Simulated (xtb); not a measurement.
**InAsH6 (SMILES [AsH3+][InH3-]): levels of theory compared**

Wanted: a comparison of 3 runs (GFN-FF, GFN2-xTB, GFN1-xTB) of InAsH6. 

The results are computed with xtb 6.7.1.

2 further runs of the same task are left out: 2 set aside as unsound or not needed.

**1. The molecule**

The species is InAsH6 (8 atoms), meant as a singlet with charge 0. SMILES: `[AsH3+][InH3-]`. The coordinates come from a PBE0-D4/def2-TZVP relaxation.

Bond lengths: As1–In2 2.905 Å, As1–H3 1.510 Å, As1–H4 1.510 Å, As1–H5 1.510 Å, In2–H6 1.730 Å, In2–H7 1.730 Å, In2–H8 1.730 Å. Some angles: As1–In2–H6 94.7°, As1–In2–H7 94.6°, As1–In2–H8 94.7°, In2–As1–H3 120.7°, In2–As1–H4 120.7°, In2–As1–H5 120.7°, H6–In2–H7 119.3°, H6–In2–H8 119.3°, H7–In2–H8 119.3°, H3–As1–H4 96.2°.

**2. Energy and gradient at GFN-FF (run 1)**

Input file input.xyz:

```xyz
8
start
As    -0.63500     0.32550    -0.98470
In     0.88160    -0.45200     1.36770
H     -1.66640     1.42600    -0.90930
H     -1.51290    -0.67250    -1.70150
H      0.06590     0.84260    -2.21850
H      0.11000     0.68560     2.41770
H      2.41920    -0.06140     0.67830
H      0.33740    -2.09370     1.35040
```

Run with:

```sh
xtb input.xyz --grad --gfnff > input.out 2> xtb.err
```

What it wrote:

```text
* xtb version 6.7.1
[...]
         ::                     SUMMARY                     ::
         :::::::::::::::::::::::::::::::::::::::::::::::::::::
         :: total energy              -0.486614250343 Eh    ::
         :: gradient norm              0.025067562217 Eh/a0 ::
         ::.................................................::
         :: bond energy               -0.506793630689 Eh    ::
         :: angle energy               0.003421801974 Eh    ::
         :: torsion energy             0.000265873664 Eh    ::
         :: repulsion energy           0.019600038964 Eh    ::
         :: electrostat energy        -0.000341438140 Eh    ::
         :: dispersion energy         -0.002765755448 Eh    ::
         :: HB energy                  0.000000000000 Eh    ::
         :: XB energy                  0.000000000000 Eh    ::
         :: bonded atm energy         -0.000001140668 Eh    ::
         :: external energy            0.000000000000 Eh    ::
         :: add. restraining           0.000000000000 Eh    ::
         :: total charge              -0.000000000000 e     ::
[...]
molecular dipole:
                 x           y           z       tot (Debye)
 q only:        0.014      -0.007       0.021       0.066
           -------------------------------------------------
          | TOTAL ENERGY               -0.486614250343 Eh   |
          | GRADIENT NORM               0.025067562217 Eh/α |
           -------------------------------------------------
########################################################################
[WARNING] Runtime exception occurred
-1- gfnff_setup: Could not read topology file.
########################################################################
[...]
```

Standard error:

```text
normal termination of xtb
```

Run time: 0.018 s. Hardware: 1 thread of Arm Neoverse V1, shared host.

**3. Energy and gradient at GFN2-xTB (run 2)**

Input file start.xyz:

```xyz
8
start
As    -0.63500     0.32550    -0.98470
In     0.88160    -0.45200     1.36770
H     -1.66640     1.42600    -0.90930
H     -1.51290    -0.67250    -1.70150
H      0.06590     0.84260    -2.21850
H      0.11000     0.68560     2.41770
H      2.41920    -0.06140     0.67830
H      0.33740    -2.09370     1.35040
```

Run with:

```sh
xtb start.xyz --grad --json --gfn 2 -P 1 > start.out
```

What it wrote:

```text
* xtb version 6.7.1
[...]
          :  # basis functions                  26          :
[...]
          :  # electrons                        14          :
[...]
          :  Hamiltonian                  GFN2-xTB          :
[...]
          :  net charge                          0          :
          :  unpaired electrons                  0          :
[...]
   *** convergence criteria satisfied after 12 iterations ***
[...]
         ::                     SUMMARY                     ::
         :::::::::::::::::::::::::::::::::::::::::::::::::::::
         :: total energy              -6.584049434403 Eh    ::
         :: gradient norm              0.019744158611 Eh/a0 ::
         :: HOMO-LUMO gap              5.452681940650 eV    ::
         ::.................................................::
         :: SCC energy                -6.608190862216 Eh    ::
         :: -> isotropic ES            0.009419712093 Eh    ::
         :: -> anisotropic ES          0.004451742120 Eh    ::
         :: -> anisotropic XC          0.001973813583 Eh    ::
         :: -> dispersion             -0.003906497707 Eh    ::
         :: repulsion energy           0.024141427813 Eh    ::
         :: add. restraining           0.000000000000 Eh    ::
         :: total charge              -0.000000000000 e     ::
         :::::::::::::::::::::::::::::::::::::::::::::::::::::
[...]
         7        2.0000           -0.4083154             -11.1108 (HOMO)
         8                         -0.2079330              -5.6581 (LUMO)
[...]
     #   Z          covCN         q      C6AA      α(0)
     1  33          3.709     0.129   210.474    26.585
     2  49          3.497     0.066   279.876    31.564
     3   1          0.971     0.024     2.663     2.550
     4   1          0.971     0.024     2.663     2.550
     5   1          0.971     0.024     2.663     2.550
     6   1          0.900    -0.089     5.212     3.572
     7   1          0.900    -0.089     5.215     3.573
     8   1          0.900    -0.089     5.213     3.572
[...]
     #   Z sym  total        # sym  WBO       # sym  WBO       # sym  WBO
 ---------------------------------------------------------------------------
     1  33      3.235 --     3      0.933     4      0.933     5      0.933
                             2      0.312
     2  49      2.661 --     6      0.742     8      0.742     7      0.742
                             1      0.312
     3   1      0.999 --     1      0.933
     4   1      0.999 --     1      0.933
     5   1      0.999 --     1      0.933
     6   1      0.992 --     2      0.742     8      0.100     7      0.100
     7   1      0.992 --     2      0.742     6      0.100     8      0.100
     8   1      0.992 --     2      0.742     6      0.100     7      0.100
 ---------------------------------------------------------------------------
[...]
molecular dipole:
                 x           y           z       tot (Debye)
 q only:       -0.671       0.344      -1.041
   full:       -0.696       0.356      -1.078       3.385
molecular quadrupole (traceless):
[...]
          | TOTAL ENERGY               -6.584049434403 Eh   |
          | GRADIENT NORM               0.019744158611 Eh/α |
          | HOMO-LUMO GAP               5.452681940650 eV   |
           -------------------------------------------------
[...]
```

Standard error:

```text
normal termination of xtb
```

Run time: 0.026 s. Hardware: 1 thread of Arm Neoverse V1, shared host.

**4. Energy and gradient at GFN1-xTB (run 3)**

Input file struc.xyz:

```xyz
8

As    -0.635000     0.325500    -0.984700
In     0.881600    -0.452000     1.367700
H     -1.666400     1.426000    -0.909300
H     -1.512900    -0.672500    -1.701500
H      0.065900     0.842600    -2.218500
H      0.110000     0.685600     2.417700
H      2.419200    -0.061400     0.678300
H      0.337400    -2.093700     1.350400
```

Run with:

```sh
xtb struc.xyz --grad --json --gfn1 > run.log 2> xtb.err
```

What it wrote:

```text
* xtb version 6.7.1
[...]
[WARNING] Please study the warnings concerning your input carefully
-1- prog_main_parseArguments: The use of '--gfn1' is discouraged, please use '--gfn 1' next time
########################################################################
[...]
          :  # basis functions                  32          :
[...]
          :  # electrons                        14          :
[...]
          :  Hamiltonian                  GFN1-xTB          :
[...]
          :  net charge                          0          :
          :  unpaired electrons                  0          :
[...]
   *** convergence criteria satisfied after 10 iterations ***
[...]
         ::                     SUMMARY                     ::
         :::::::::::::::::::::::::::::::::::::::::::::::::::::
         :: total energy              -7.118771524601 Eh    ::
         :: gradient norm              0.025558235996 Eh/a0 ::
         :: HOMO-LUMO gap              5.508430654070 eV    ::
         ::.................................................::
         :: SCC energy                -7.144804403309 Eh    ::
         :: -> electrostatic           0.010390770061 Eh    ::
         :: repulsion energy           0.028090858685 Eh    ::
         :: dispersion energy         -0.002057979976 Eh    ::
         :: halogen bond corr.         0.000000000000 Eh    ::
         :: add. restraining           0.000000000000 Eh    ::
         :: total charge              -0.000000000000 e     ::
         :::::::::::::::::::::::::::::::::::::::::::::::::::::
[...]
         7        2.0000           -0.4201892             -11.4339 (HOMO)
         8                         -0.2177581              -5.9255 (LUMO)
[...]
     #   Z sym  total        # sym  WBO       # sym  WBO       # sym  WBO
 ---------------------------------------------------------------------------
     1  33      3.278 --     3      0.970     4      0.970     5      0.970
                             2      0.298
     2  49      2.631 --     6      0.767     8      0.767     7      0.767
                             1      0.298
     3   1      1.001 --     1      0.970
     4   1      1.001 --     1      0.970
     5   1      1.001 --     1      0.970
     6   1      0.990 --     2      0.767
     7   1      0.990 --     2      0.767
     8   1      0.990 --     2      0.767
 ---------------------------------------------------------------------------
[...]
          | TOTAL ENERGY               -7.118771524601 Eh   |
          | GRADIENT NORM               0.025558235996 Eh/α |
          | HOMO-LUMO GAP               5.508430654070 eV   |
           -------------------------------------------------
[...]
```

Standard error:

```text
normal termination of xtb
```

Wall time 0.026 s (1 thread of Arm Neoverse V1, shared host).

**5. The series**

```
run     level  energy (Eh)  dipole moment (D)  dispersion energy (kJ/mol)  largest force (eV/Å)  wall time
  1    GFN-FF    -0.486614               0.07                       -7.26                 1.139    0.018 s
  2  GFN2-xTB    -6.584049               3.38                      -10.26                 0.488    0.026 s
  3  GFN1-xTB    -7.118772               3.30                       -5.40                 0.719    0.026 s
```

**6. Summary of results**

| quantity | value |
| --- | --- |
| run 3: total energy | -7.11877 Eh |
| run 3: dipole moment | 3.30 D |
| run 3: HOMO energy | -11.43 eV |
| run 3: LUMO energy | -5.93 eV |
| run 3: HOMO–LUMO gap | 5.51 eV |
| run 3: dispersion energy | -5.40 kJ/mol |
| run 3: largest force on an atom | 0.719 eV/Å |

What this shows: The dipole moment (its size) runs from 0.07 D (GFN-FF) to 3.38 D (GFN2-xTB). The two dipoles point in opposite directions. Force-field and semi-empirical energies have zeros of their own, so their totals don't compare. All runs together took 0.07 s, the longest 0.026 s.
